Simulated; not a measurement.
**A two-dimensional sheet of ZnO of the honeycomb type: buckling against lattice constant**

A grid of calculations on a two-dimensional sheet of ZnO of the honeycomb type (2 atoms in the cell), to see where the energy is lowest and how it rises around there.

Method: DFT LDA, scalar-relativistic, plane waves, PAW.

28 further runs of the same task are left out: 28 set aside as unsound or not needed.

## 1. The starting structure

Symmetry: P3m1, No. 156, trigonal system. Conventional cell: a = 3.190 Å, b = 3.190 Å, c = 28.000 Å, α = 90.00°, β = 90.00°, γ = 120.00°. Zn (site symmetry 3m) is surrounded by 3 O at 1.88 Å. O (site symmetry 3m) is surrounded by 3 Zn at 1.88 Å.

Coordinates:

```
CELL_PARAMETERS angstrom
3.19047 0.00000 0.00000
-1.59523 2.76302 0.00000
0.00000 0.00000 28.00000
ATOMIC_POSITIONS crystal
Zn 0.33333 0.66667 0.50671
O 0.66667 0.33333 0.49329
```

## 2. Quick check of gap, pressure and forces

File input.yaml:

```yaml
crystal:
  lattice:
    - [3.1904657967, 0.0, 0.0]
    - [-1.5952328984, 2.7630244299, 0.0]
    - [0.0, 0.0, 28.0]
  atoms:
    - { symbol: Zn, position: [0.3333333333, 0.6666666667, 0.5067142857] }
    - { symbol: O, position: [0.6666666667, 0.3333333333, 0.4932857143] }
  periodic: [true, true, false]
basis:
  ecutwfc: 420
kpoints:
  mp_grid: { grid: [6, 6, 1] }
hamiltonian:
  xc: lda
  pseudopotentials: { kind: paw, paw: { folder: soft_1 } }
scf:
  occupations: { method: gaussian, width: 0.1 }
output:
  forces: true
  stress: true
  eigenvalues: true
```

On the command line:

```
$ dft run input.yaml --threads 1 --pin off --max-ram 3072MiB --backend cpu --events-out ev --progress --plain --runs-dir out
```

The log of the run (excerpt; [...] marks lines left out):

```text
Warning: <dir> the record states the generating functional pbe (its physics header spells it `PBE`), which answers neither for hamiltonian.xc's functional nor for the lda family's — results may be inconsistent (PPs are generated against a specific XC)
[...]
Warning: RAYON_NUM_THREADS=1 ignored (pool sized by the plan → 1); use --threads N
[...]
Pseudopotentials: kind: paw
Pseudopotential: Zn, paw, valence charge 12, recommended cutoff 420 eV (normal), <dir>
Pseudopotential: O, paw, valence charge 6, recommended cutoff 420 eV (normal), <dir>
Functional definition: SPW92
[...]
Crystal: 2 atoms, lattice volume = 246.829 Å³
Basis set: ecut = 420 eV, 4881 PW (Γ)
Bands: 13, of which v1, the nominal top of the filled ones, is band 9 counted from 1 (8 counted from 0)
Symmetry: 6 space group operations
[...]
SCF iter  10: F=-3801.017940 eV  HF=-3801.017940 eV  |F-HF|=8.26e-9  |Δ(HF+E_count)|=   3.95e-8  Δρ=1.22e-6  dr2=7.71e-9  ethr=5.56e-10  ⟨swp⟩=12.9  Hψ=709  notcnv=0
[...]
SCF converged after 10 iterations
Free energy (F): -3801.017940 eV
[...]
E sigma→0 (E₀):  -3801.017940 eV
Fermi energy:    -4.894095 eV
[...]
--- Forces (eV/Å), atoms counted from 1 ---
  atom   1  Zn     0.00000000    -0.00000000    -1.35783459
  atom   2  O     -0.00000000     0.00000000     1.35702119
[...]
--- 2D stress c σ (N/m, compression-positive) ---
       -1.405857      -0.000000      -0.000000
        0.000000      -1.405857       0.000000
        0.000000       0.000000       0.000000
  P = ½ c Tr σ = -1.4059 N/m
--- Band table (eV; the first three rows and the last of 7) ---
  k-point 0: bands = ["-23.0665", "-11.9615", "-11.9615", "-10.8436", "-10.5645", "-10.5645", "-8.4882", "-5.6089", "-5.6089", "-4.1841", "-1.3837 (-1.3885°)", "-0.7779", "0.0479"]
[...]
  ° read free of the cell's end (the report's vacuum.weakly_bound_levels)
```

It took 3.2 s on 1 thread of AMD EPYC 7R43 (Zen 3), shared host; peak memory 0.4 GiB.

Read-out: largest force 1.36 eV/Å, gap on this mesh 1.42 eV. With stress or forces this large, a rough relaxation on a coarse mesh goes ahead of the careful one.

## 3. Rough relaxation on the coarse mesh

Changes to input.yaml since step 2:

```diff
@@ -12,3 +12,3 @@
 kpoints:
-  mp_grid: { grid: [6, 6, 1] }
+  mp_grid: { grid: [9, 9, 1] }
 hamiltonian:
@@ -22 +22,6 @@
   eigenvalues: true
+relax:
+  adjacent_minimum: "off"
+  f_tol: 0.05
+  max_steps: 80
+  cell: { stress_2d_tol: 0.02 }
```

On the command line:

```
$ dft run input.yaml --threads 1 --pin off --max-ram 3072MiB --backend cpu --events-out ev --progress --plain --runs-dir out
```

The log of the run:

```text
Warning: <dir> the record states the generating functional pbe (its physics header spells it `PBE`), which answers neither for hamiltonian.xc's functional nor for the lda family's — results may be inconsistent (PPs are generated against a specific XC)
Warning: <dir> the record states the generating functional pbe (its physics header spells it `PBE`), which answers neither for hamiltonian.xc's functional nor for the lda family's — results may be inconsistent (PPs are generated against a specific XC)
Warning: RAYON_NUM_THREADS=1 ignored (pool sized by the plan → 1); use --threads N
Engine: dft, x86_64-unknown-linux-gnu
[... 4 set-up lines as earlier in the session ...]
  exchange = slater_x
  correlation = pw_c
Crystal: 2 atoms, lattice volume = 246.829 Å³
Basis set: ecut = 420 eV, 4881 PW (Γ)
Bands: 13, of which v1, the nominal top of the filled ones, is band 9 counted from 1 (8 counted from 0)
[... 1 set-up line as earlier in the session ...]
Space group: P3m1 (ITA 156), of the structure as read, at distance tolerance 6.3e-5 Å
k-points: 12 of 81 (time reversal used)
Non-local potential: Zn, projectors of the file, l = 0: 2, l = 1: 2, l = 2: 3, l = 3: 1
Non-local potential: O, projectors of the file, l = 0: 2, l = 1: 2, l = 2: 1
PAW form: soft (Blöchl's): semilocal exchange-correlation on the pseudo side does not see the compensation charge
PAW frozen core: Zn, regenerated for the run's functional, and the local potential with it (the file was generated under x = pbe(κ = 0.804, μ = 0.2195149727645171), c = pbe(β = 0.06672455060314922))
PAW frozen core: O, regenerated for the run's functional, and the local potential with it (the file was generated under x = pbe(κ = 0.804, μ = 0.2195149727645171), c = pbe(β = 0.06672455060314922))
PAW one-centre angular grid: Zn, 590 points (default); XC on 64 Gauss nodes
PAW one-centre angular grid: O, 110 points (default); XC on 64 Gauss nodes
Initial density: superposition of atomic densities (neutral atoms: chi_scale 0, normalization atom)
Initial wavefunctions: pseudopotential atomic-orbital guess
Functional: x = slater, c = lda
SCF iter   1: F=—  HF=-3802.988968 eV  |F-HF|=—  |Δ(HF+E_count)|=         —  Δρ=4.82e-2  dr2=7.45e0  ethr=3.10e-3  ⟨swp⟩=8.9  Hψ=1346  notcnv=0
preconditioner: auto → none  [insulator: Δε(μ)=2.730 eV  Ē_g=13.164 eV  σ=0.100 eV  W_gap=1.00  n_scr=14 (ndim 8)  ℏωp=10.0 eV  f_vac=0.834  D(μ)=0.00/eV (n_scr^D=0)  ε∞_Penn≈1.6]
SCF iter   2: F=—  HF=-3802.716512 eV  |F-HF|=—  |Δ(HF+E_count)|=   2.72e-1  Δρ=5.85e-2  dr2=9.51e0  ethr=3.10e-3  ⟨swp⟩=5.2  Hψ=571  notcnv=0  defer=1
SCF iter   3: F=—  HF=-3801.080921 eV  |F-HF|=—  |Δ(HF+E_count)|=    1.64e0  Δρ=9.18e-3  dr2=1.75e-1  ethr=3.10e-3  ⟨swp⟩=4.1  Hψ=498  notcnv=0
SCF iter   4: F=—  HF=-3801.028326 eV  |F-HF|=—  |Δ(HF+E_count)|=   5.26e-2  Δρ=4.48e-3  dr2=2.67e-2  ethr=9.73e-4  ⟨swp⟩=3.5  Hψ=398  notcnv=0
SCF iter   5: F=—  HF=-3801.025020 eV  |F-HF|=—  |Δ(HF+E_count)|=   3.31e-3  Δρ=2.13e-3  dr2=2.39e-2  ethr=1.48e-4  ⟨swp⟩=3.2  Hψ=339  notcnv=0
SCF iter   6: F=—  HF=-3801.020892 eV  |F-HF|=—  |Δ(HF+E_count)|=   4.13e-3  Δρ=9.22e-4  dr2=6.32e-3  ethr=1.33e-4  ⟨swp⟩=2.1  Hψ=322  notcnv=0
SCF iter   7: F=—  HF=-3801.019693 eV  |F-HF|=—  |Δ(HF+E_count)|=   1.20e-3  Δρ=2.93e-4  dr2=5.43e-4  ethr=3.51e-5  ⟨swp⟩=2.8  Hψ=256  notcnv=0
SCF iter   8: F=—  HF=-3801.019592 eV  |F-HF|=—  |Δ(HF+E_count)|=   1.00e-4  Δρ=8.13e-5  dr2=3.32e-5  ethr=3.02e-6  ⟨swp⟩=2.7  Hψ=276  notcnv=0
SCF iter   9: F=—  HF=-3801.019589 eV  |F-HF|=—  |Δ(HF+E_count)|=   3.25e-6  Δρ=5.07e-5  dr2=2.02e-5  ethr=1.85e-7  ⟨swp⟩=1.6  Hψ=212  notcnv=0
SCF iter  10: F=—  HF=-3801.019584 eV  |F-HF|=—  |Δ(HF+E_count)|=   4.49e-6  Δρ=1.74e-5  dr2=9.52e-7  ethr=1.12e-7  ⟨swp⟩=2.0  Hψ=204  notcnv=0
SCF iter  11: F=-3801.019584 eV  HF=-3801.019584 eV  |F-HF|=4.76e-9  |Δ(HF+E_count)|=   2.17e-7  Δρ=1.58e-6  dr2=4.95e-9  ethr=5.56e-10  ⟨swp⟩=8.1  Hψ=1301  notcnv=0
SCF 1 converged in 11 iterations: F = -3801.019584 eV  dr2 = 4.95e-9
relax step   1: F+E_penalty+E_count = -3801.01958413 eV  Δ(F+E_penalty+E_count) = +0.000e0 eV  max|allowed force component| = 1.360e0 eV/Å  Δτ_max = 0.0000 Å  P = -1.409 N/m  Ω = 246.829 Å³  fix = [c, alpha, beta]  reactions: c -0.000 N/m  (11 SCF iters, dr2 threshold 1.00e-7 eV, accepted)
Crystal: 2 atoms, lattice volume = 253.440 Å³
Basis set: ecut = 420 eV, 5025 PW (Γ)
Initial density: handed on by an earlier stage of this run
Initial wavefunctions: those handed on with the density
iter 1 solved again at ethr=7.06e-4 eV; its pass at ethr=3.10e-3 eV (dr2=1.27e-1 eV) is discarded
SCF iter   1: F=—  HF=-3801.237968 eV  |F-HF|=—  |Δ(HF+E_count)|=         —  Δρ=4.76e-3  dr2=1.28e-1  ethr=7.06e-4  ⟨swp⟩=1.8  Hψ=1349  notcnv=0
preconditioner: auto → none  [insulator: Δε(μ)=1.557 eV  Ē_g=11.905 eV  σ=0.100 eV  W_gap=1.00  n_scr=14 (ndim 8)  ℏωp=9.9 eV  f_vac=0.852  D(μ)=0.00/eV (n_scr^D=0)  ε∞_Penn≈1.7]
SCF iter   2: F=—  HF=-3801.202096 eV  |F-HF|=—  |Δ(HF+E_count)|=   3.59e-2  Δρ=2.02e-3  dr2=2.41e-2  ethr=7.06e-4  ⟨swp⟩=3.8  Hψ=559  notcnv=0
SCF iter   3: F=—  HF=-3801.194421 eV  |F-HF|=—  |Δ(HF+E_count)|=   7.68e-3  Δρ=9.80e-4  dr2=1.16e-3  ethr=1.34e-4  ⟨swp⟩=2.8  Hψ=443  notcnv=0
SCF iter   4: F=—  HF=-3801.194175 eV  |F-HF|=—  |Δ(HF+E_count)|=   2.47e-4  Δρ=7.02e-4  dr2=9.42e-4  ethr=6.44e-6  ⟨swp⟩=3.1  Hψ=307  notcnv=0
SCF iter   5: F=—  HF=-3801.193959 eV  |F-HF|=—  |Δ(HF+E_count)|=   2.16e-4  Δρ=1.28e-4  dr2=2.20e-5  ethr=5.23e-6  ⟨swp⟩=2.2  Hψ=255  notcnv=0
SCF iter   6: F=—  HF=-3801.193955 eV  |F-HF|=—  |Δ(HF+E_count)|=   3.67e-6  Δρ=5.35e-5  dr2=3.19e-6  ethr=1.22e-7  ⟨swp⟩=2.8  Hψ=307  notcnv=0
SCF iter   7: F=—  HF=-3801.193955 eV  |F-HF|=—  |Δ(HF+E_count)|=   2.66e-7  Δρ=1.33e-5  dr2=4.66e-7  ethr=1.77e-8  ⟨swp⟩=2.6  Hψ=295  notcnv=0
SCF iter   8: F=-3801.193955 eV  HF=-3801.193955 eV  |F-HF|=4.18e-8  |Δ(HF+E_count)|=   7.79e-8  Δρ=4.12e-6  dr2=5.24e-8  ethr=1.11e-9  ⟨swp⟩=9.8  Hψ=1005  notcnv=0
SCF 2 converged in 8 iterations: F = -3801.193955 eV  dr2 = 5.24e-8
relax step   2: F+E_penalty+E_count = -3801.19395483 eV  Δ(F+E_penalty+E_count) = -1.744e-1 eV  max|allowed force component| = 6.091e-1 eV/Å  Δτ_max = 0.1030 Å  P = -2.160 N/m  Ω = 253.440 Å³  energy of the carried Pulay correction = -1.968e-3 eV  fix = [c, alpha, beta]  reactions: c -0.000 N/m  (8 SCF iters, dr2 threshold 2.00e-7 eV, accepted)
Crystal: 2 atoms, lattice volume = 252.557 Å³
iter 1 solved again at ethr=2.86e-4 eV; its pass at ethr=3.10e-3 eV (dr2=5.15e-2 eV) is discarded
SCF iter   1: F=—  HF=-3801.262790 eV  |F-HF|=—  |Δ(HF+E_count)|=         —  Δρ=2.94e-3  dr2=5.12e-2  ethr=2.86e-4  ⟨swp⟩=1.8  Hψ=1288  notcnv=0
preconditioner: auto → none  [insulator: Δε(μ)=1.670 eV  Ē_g=12.165 eV  σ=0.100 eV  W_gap=1.00  n_scr=14 (ndim 8)  ℏωp=9.9 eV  f_vac=0.852  D(μ)=0.00/eV (n_scr^D=0)  ε∞_Penn≈1.7]
SCF iter   2: F=—  HF=-3801.249136 eV  |F-HF|=—  |Δ(HF+E_count)|=   1.37e-2  Δρ=1.55e-3  dr2=1.14e-2  ethr=2.85e-4  ⟨swp⟩=3.1  Hψ=548  notcnv=0
SCF iter   3: F=—  HF=-3801.245476 eV  |F-HF|=—  |Δ(HF+E_count)|=   3.66e-3  Δρ=6.55e-4  dr2=4.38e-4  ethr=6.34e-5  ⟨swp⟩=2.6  Hψ=337  notcnv=0
SCF iter   4: F=—  HF=-3801.245358 eV  |F-HF|=—  |Δ(HF+E_count)|=   1.18e-4  Δρ=2.81e-4  dr2=1.98e-4  ethr=2.44e-6  ⟨swp⟩=3.0  Hψ=335  notcnv=0
SCF iter   5: F=—  HF=-3801.245307 eV  |F-HF|=—  |Δ(HF+E_count)|=   5.09e-5  Δρ=9.42e-5  dr2=1.03e-5  ethr=1.10e-6  ⟨swp⟩=2.5  Hψ=271  notcnv=0
SCF iter   6: F=—  HF=-3801.245306 eV  |F-HF|=—  |Δ(HF+E_count)|=   1.47e-6  Δρ=3.04e-5  dr2=1.30e-6  ethr=5.74e-8  ⟨swp⟩=2.7  Hψ=299  notcnv=0
SCF iter   7: F=-3801.245305 eV  HF=-3801.245306 eV  |F-HF|=3.71e-8  |Δ(HF+E_count)|=   1.63e-7  Δρ=7.45e-6  dr2=5.32e-8  ethr=1.11e-9  ⟨swp⟩=10.9  Hψ=1064  notcnv=0
SCF 3 converged in 7 iterations: F = -3801.245305 eV  dr2 = 5.32e-8
relax step   3: F+E_penalty+E_count = -3801.24530548 eV  Δ(F+E_penalty+E_count) = -5.135e-2 eV  max|allowed force component| = 1.490e-1 eV/Å  Δτ_max = 0.0633 Å  P = -1.594 N/m  Ω = 252.557 Å³  energy of the carried Pulay correction = -1.708e-3 eV  fix = [c, alpha, beta]  reactions: c -0.000 N/m  (7 SCF iters, dr2 threshold 2.00e-7 eV, accepted)
Crystal: 2 atoms, lattice volume = 247.907 Å³
Basis set: ecut = 420 eV, 4917 PW (Γ)
iter 1 solved again at ethr=6.09e-5 eV; its pass at ethr=3.10e-3 eV (dr2=1.10e-2 eV) is discarded
SCF iter   1: F=—  HF=-3801.261634 eV  |F-HF|=—  |Δ(HF+E_count)|=         —  Δρ=1.77e-3  dr2=1.09e-2  ethr=6.09e-5  ⟨swp⟩=1.6  Hψ=1196  notcnv=0
preconditioner: auto → none  [insulator: Δε(μ)=1.702 eV  Ē_g=12.344 eV  σ=0.100 eV  W_gap=1.00  n_scr=14 (ndim 8)  ℏωp=10.0 eV  f_vac=0.852  D(μ)=0.00/eV (n_scr^D=0)  ε∞_Penn≈1.7]
SCF iter   2: F=—  HF=-3801.259637 eV  |F-HF|=—  |Δ(HF+E_count)|=   2.00e-3  Δρ=1.38e-3  dr2=4.60e-3  ethr=6.06e-5  ⟨swp⟩=2.3  Hψ=373  notcnv=0
SCF iter   3: F=—  HF=-3801.258421 eV  |F-HF|=—  |Δ(HF+E_count)|=   1.22e-3  Δρ=3.11e-4  dr2=1.17e-4  ethr=2.56e-5  ⟨swp⟩=2.6  Hψ=277  notcnv=0
SCF iter   4: F=—  HF=-3801.258385 eV  |F-HF|=—  |Δ(HF+E_count)|=   3.62e-5  Δρ=1.37e-4  dr2=3.83e-5  ethr=6.49e-7  ⟨swp⟩=3.0  Hψ=326  notcnv=0
SCF iter   5: F=—  HF=-3801.258374 eV  |F-HF|=—  |Δ(HF+E_count)|=   1.04e-5  Δρ=3.30e-5  dr2=7.87e-7  ethr=2.13e-7  ⟨swp⟩=2.1  Hψ=252  notcnv=0
SCF iter   6: F=—  HF=-3801.258374 eV  |F-HF|=—  |Δ(HF+E_count)|=   8.37e-8  Δρ=1.50e-5  dr2=2.64e-7  ethr=1.11e-9  ⟨swp⟩=12.4  Hψ=1150  notcnv=0
SCF iter   7: F=-3801.258374 eV  HF=-3801.258374 eV  |F-HF|=8.78e-9  |Δ(HF+E_count)|=   7.16e-8  Δρ=3.46e-6  dr2=1.76e-8  ethr=1.11e-9  ⟨swp⟩=6.6  Hψ=746  notcnv=0
SCF 4 converged in 7 iterations: F = -3801.258374 eV  dr2 = 1.76e-8
relax step   4: F+E_penalty+E_count = -3801.25837413 eV  Δ(F+E_penalty+E_count) = -1.307e-2 eV  max|allowed force component| = 1.944e-3 eV/Å  Δτ_max = 0.0215 Å  P = -0.029 N/m  Ω = 247.907 Å³  energy of the carried Pulay correction = -3.242e-4 eV  fix = [c, alpha, beta]  reactions: c -0.000 N/m  (7 SCF iters, dr2 threshold 2.00e-7 eV, accepted)
Crystal: 2 atoms, lattice volume = 247.820 Å³
iter 1 solved again at ethr=1.53e-8 eV; its pass at ethr=3.10e-3 eV (dr2=2.76e-6 eV) is discarded
SCF iter   1: F=—  HF=-3801.258405 eV  |F-HF|=—  |Δ(HF+E_count)|=         —  Δρ=3.02e-5  dr2=2.89e-6  ethr=1.53e-8  ⟨swp⟩=3.5  Hψ=1139  notcnv=0
preconditioner: auto → none  [insulator: Δε(μ)=1.656 eV  Ē_g=12.317 eV  σ=0.100 eV  W_gap=1.00  n_scr=14 (ndim 8)  ℏωp=10.0 eV  f_vac=0.853  D(μ)=0.00/eV (n_scr^D=0)  ε∞_Penn≈1.7]
SCF iter   2: F=—  HF=-3801.258406 eV  |F-HF|=—  |Δ(HF+E_count)|=   1.00e-6  Δρ=2.41e-5  dr2=1.31e-6  ethr=1.53e-8  ⟨swp⟩=2.0  Hψ=264  notcnv=0
SCF iter   3: F=—  HF=-3801.258403 eV  |F-HF|=—  |Δ(HF+E_count)|=   2.85e-6  Δρ=5.36e-6  dr2=3.25e-8  ethr=7.26e-9  ⟨swp⟩=2.2  Hψ=261  notcnv=0
SCF iter   4: F=—  HF=-3801.258403 eV  |F-HF|=—  |Δ(HF+E_count)|=   3.19e-9  Δρ=2.46e-6  dr2=1.15e-8  ethr=1.81e-10  ⟨swp⟩=3.1  Hψ=322  notcnv=0
SCF iter   5: F=-3801.258403 eV  HF=-3801.258403 eV  |F-HF|=1.06e-10  |Δ(HF+E_count)|=   2.44e-9  Δρ=5.66e-7  dr2=2.49e-10  ethr=1.08e-11  ⟨swp⟩=5.8  Hψ=977  notcnv=0
SCF 5 converged in 5 iterations: F = -3801.258403 eV  dr2 = 2.49e-10
relax step   5: F+E_penalty+E_count = -3801.25840343 eV  Δ(F+E_penalty+E_count) = -2.931e-5 eV  max|allowed force component| = 2.824e-6 eV/Å  Δτ_max = 0.0003 Å  P = +0.002 N/m  Ω = 247.820 Å³  energy of the carried Pulay correction = -2.982e-4 eV  fix = [c, alpha, beta]  reactions: c +0.000 N/m  (5 SCF iters, dr2 threshold 1.95e-9 eV, accepted)
Initial wavefunctions: pseudopotential atomic-orbital guess (no wavefunctions were taken with the density)
iter 1 solved again at ethr=8.64e-7 eV; its pass at ethr=3.10e-3 eV (dr2=1.56e-4 eV) is discarded
SCF iter   1: F=—  HF=-3801.257882 eV  |F-HF|=—  |Δ(HF+E_count)|=         —  Δρ=5.36e-5  dr2=2.31e-7  ethr=8.64e-7  ⟨swp⟩=4.4  Hψ=1798  notcnv=0
eigensolver tolerance schedule: the retry pair's looser diagonalisation over-reported the residual by 673.28 of it (diagonalisation noise at 0.23 of the residual, at the tolerance the schedule requests for it); recorded, not acted on — ethr = c·dr2/N_el stays at c = 1.0e-1
preconditioner: auto → none  [insulator: Δε(μ)=1.656 eV  Ē_g=12.246 eV  σ=0.100 eV  W_gap=1.00  n_scr=14 (ndim 8)  ℏωp=10.0 eV  f_vac=0.853  D(μ)=0.00/eV (n_scr^D=0)  ε∞_Penn≈1.7]
SCF iter   2: F=—  HF=-3801.258384 eV  |F-HF|=—  |Δ(HF+E_count)|=   5.02e-4  Δρ=2.71e-5  dr2=1.19e-7  ethr=1.28e-9  ⟨swp⟩=3.5  Hψ=380  notcnv=0
SCF iter   3: F=—  HF=-3801.258606 eV  |F-HF|=—  |Δ(HF+E_count)|=   2.22e-4  Δρ=1.27e-5  dr2=5.50e-8  ethr=6.62e-10  ⟨swp⟩=2.2  Hψ=268  notcnv=0
SCF iter   4: F=—  HF=-3801.258713 eV  |F-HF|=—  |Δ(HF+E_count)|=   1.07e-4  Δρ=1.21e-6  dr2=7.72e-10  ethr=3.06e-10  ⟨swp⟩=2.6  Hψ=290  notcnv=0
SCF iter   5: F=—  HF=-3801.258718 eV  |F-HF|=—  |Δ(HF+E_count)|=   4.85e-6  Δρ=7.74e-7  dr2=7.75e-10  ethr=4.29e-12  ⟨swp⟩=3.1  Hψ=347  notcnv=0
SCF iter   6: F=—  HF=-3801.258718 eV  |F-HF|=—  |Δ(HF+E_count)|=   2.09e-7  Δρ=1.49e-7  dr2=4.22e-11  ethr=4.29e-12  ⟨swp⟩=2.0  Hψ=252  notcnv=0
SCF iter   7: F=-3801.258718 eV  HF=-3801.258718 eV  |F-HF|=2.54e-8  |Δ(HF+E_count)|=   1.80e-8  Δρ=3.10e-8  dr2=6.68e-13  ethr=1.00e-12  ⟨swp⟩=11.8  Hψ=1206  notcnv=0
SCF 6 converged in 7 iterations: F = -3801.258718 eV  dr2 = 6.68e-13
relax step   6: F+E_penalty+E_count = -3801.25871837 eV  Δ(F+E_penalty+E_count) = -3.149e-4 eV  max|allowed force component| = 8.795e-6 eV/Å  Δτ_max = 0.0000 Å  P = +0.001 N/m  Ω = 247.820 Å³  fix = [c, alpha, beta]  reactions: c +0.000 N/m  stress off target by 9.32e-4 N/m on what of the cell is left free  SCF on the basis re-selected at this cell (its energy is not comparable with the rows above)  (7 SCF iters)
basis re-selected at this cell: Δ(F+E_penalty+E_count) = -3.149e-4 eV, ΔP = -0.001 N/m vs the last step (what re-selecting the basis moved, of the pressure what is left beyond the Pulay correction that the steps carried, after the strain that the cell walked since its last selection, with what the two solves' SCF thresholds leave and, on support functions, any second-order correction that the steps lacked; it is no measure of the basis error at this ecutwfc). This SCF's stress stands 9.32e-4 N/m from its target on what of the cell is left free (relax.cell.stress_2d_tol is 2.00e-2 N/m) and its largest allowed force component is 8.79e-6 eV/Å (relax.f_tol is 5.00e-2 eV/Å): within both
SCF converged after 7 iterations
Free energy (F): -3801.258718 eV
Harris-Foulkes:  -3801.258718 eV  (|F-HF|=2.54e-8)
Internal energy: -3801.258718 eV  (E = F + TS)
E sigma→0 (E₀):  -3801.258718 eV
Fermi energy:    -4.524831 eV
--- Per-component energies (eV) ---
  E_band       = -199.724941
  E_kinetic    = 314.751217
  E_local      = -23727.835269  (includes V_loc(G=0)·N_el)
  E_nonlocal   = 880.165475
  E_hartree    = 11471.063187
  E_xc         = -146.797824
  E_vxc        = -140.378724  (∫ρ·V_xc dr)
  E_paw        = -1978.259809  (= ΣΔE_a)
  E_vpaw       = -468.554595  (= ΣTr[D̂ρ^β])
  E_aug_tail   = 0.000533  (compensation charges beyond the density's cutoff)
  E_ewald      = 9383.999707
  E_core_change = 1.654065  (= ΣΔE_core)
  E_smearing   = -0.000000  (= −TS)
  E_closure    = -0.000000  (closes the sum)
  Σ components = -3801.258718   (vs F -3801.258718, Δ=0.00e0)
--- Forces (eV/Å), atoms counted from 1 ---
  atom   1  Zn    -0.00000000     0.00000000    -0.00000880
  atom   2  O      0.00000000    -0.00000000     0.00000879
  max |Σ_I F_I| component: 9.18e-9 eV/Å
--- 2D stress c σ (N/m, compression-positive) ---
        0.000932      -0.000000       0.000000
       -0.000000       0.000932      -0.000000
        0.000000      -0.000000       0.000000
  P = ½ c Tr σ = 0.0009 N/m
--- Band table (eV; the first three rows and the last of 12) ---
  k-point 0: bands = ["-23.1507", "-12.0442", "-12.0442", "-10.3785", "-10.3449", "-10.3449", "-8.3963", "-5.3545", "-5.3545", "-3.6993", "-0.8639 (-0.8640°)", "-0.0046", "0.2835"]
  k-point 1: bands = ["-23.0816", "-12.0755", "-11.9517", "-10.4674", "-10.3615", "-10.3507", "-8.1478", "-6.0202", "-5.5904", "-3.0628", "-0.7194 (-0.7194°)", "0.2544", "0.5127"]
  k-point 2: bands = ["-22.9025", "-12.1107", "-11.6927", "-10.6986", "-10.3654", "-10.3198", "-7.5786", "-7.1906", "-6.1884", "-1.9359", "-0.3308 (-0.3307°)", "1.0103", "1.2025"]
  k-point 11: bands = ["-22.4538", "-11.5492", "-10.9696", "-10.6258", "-10.5003", "-9.6347", "-9.6244", "-9.2989", "-6.2875", "1.3740", "2.1484", "3.5918", "4.2429"]
  ° read free of the cell's end (the report's vacuum.weakly_bound_levels)
--- Relaxed structure (5 steps of the walk, 5 accepted, 1 SCFs on fresh bases) ---
  F+E_penalty+E_count = -3801.25871837 eV   max|allowed force component| = 8.795e-6 eV/Å   (the final SCF, on the basis selected at the relaxed cell)
  cell:  # Å, volume = 247.8197 Å³
    - [3.1968598262851082, 2.8925325464519254e-11, -1.6643366964986014e-83]
    - [-1.5984299131676045, 2.7685618218863493, 3.31598861229909e-83]
    - [-1.460646515955336e-82, 2.5170594454789526e-82, 28.0]
  atoms:
    - { symbol: Zn, position: [0.33333333333333326, 0.6666666666666666, 0.50000004953225] }
    - { symbol: O, position: [0.6666666666666666, 0.33333333333333326, 0.49999995046775014] }
```

Wall time 29 s (1 thread of AMD EPYC 7R43 (Zen 3), shared host); peak memory 0.41 GiB.

Step by step:

```csv
step,energy from step 1 (eV/cell),largest force component (eV/Å),pressure (GPa),volume (Å³)
1,0.0000,1.3597,n/a,246.83
2,-0.1744,0.6091,n/a,253.44
3,-0.2257,0.1490,n/a,252.56
4,-0.2388,0.0019,n/a,247.91
5,-0.2388,0.0000,n/a,247.82
6,-0.2391,0.0000,n/a,247.82
```

Step 1 is the start. Step 6 repeats the geometry before it on a plane-wave basis chosen anew for that cell, so its energy need not be comparable with the rows above.

|  | before | after | change |
| --- | --- | --- | --- |
| a (Å) | 3.190 | 3.197 | +0.2 % |
| b (Å) | 3.190 | 3.197 | +0.2 % |
| shortest distance (Å) | 1.880 | 1.846 | -1.8 % |
| space group (0.01 Å) | P3m1 | P-6m2 | changed |

(Continued in part 2 of 3.)
